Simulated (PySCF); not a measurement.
# C4H8BP: the cost of one run

Programs: PySCF 2.14.0, with density-fitted response routines of our own. Each step states its level of theory. These are calculated values for one molecule in the gas phase, unless marked as measured. Atoms count from 0, in the outputs and in this text.

## (1) The molecule as given

14 atoms, charge 0, multiplicity 1; geometry from: GFN2-xTB. The atoms were then displaced at random by about 0.01 Å, so the start is not that level's minimum.

Bonds of the start (Å): C0–C1 1.19, C1–C2 1.41, C2–C3 1.29, C3–B4 1.63, B4–P5 1.94, C0–H6 1.07, C2–H7 1.10, C3–H8 1.09, B4–H9 1.19, B4–H10 1.18, P5–H11 1.39, P5–H12 1.41, P5–H13 1.40.

## (2) Relaxing the molecule at PBE0-D3(BJ)/def2-SVP

Job settings and geometry (Å):

```
{"job": {"xc": "PBE0", "basis": "def2-SVP", "d3": "d3bj", "grid": 1, "shake": 0.01, "kind": "geom"}, "charge": 0, "multiplicity": 1}
C      2.116160     1.273980     0.859900
C      1.679370     0.192410     0.603610
C      1.197590    -1.109860     0.333510
C      0.217060    -1.362180    -0.471430
B     -0.667260    -0.262390    -1.279120
P     -1.568100     0.642420     0.176390
H      2.478750     2.258190     1.052700
H      1.791850    -1.890410     0.833850
H     -0.073250    -2.406260    -0.576500
H     -0.005660     0.579980    -1.787500
H     -1.531860    -0.703790    -1.956130
H     -0.778530     1.180780     1.184640
H     -2.465970     1.718130     0.018840
H     -2.397310    -0.126060     0.999490
```

Started as:

```
$ OMP_NUM_THREADS=1 python probes_run.py task.json out
```

This one command runs all jobs of the session in turn.

**Question.** How long does this first job take on 1 thread of Arm Neoverse N1, shared host, and how much memory does it need?

About 74 s, with a peak of 0.5 GiB.
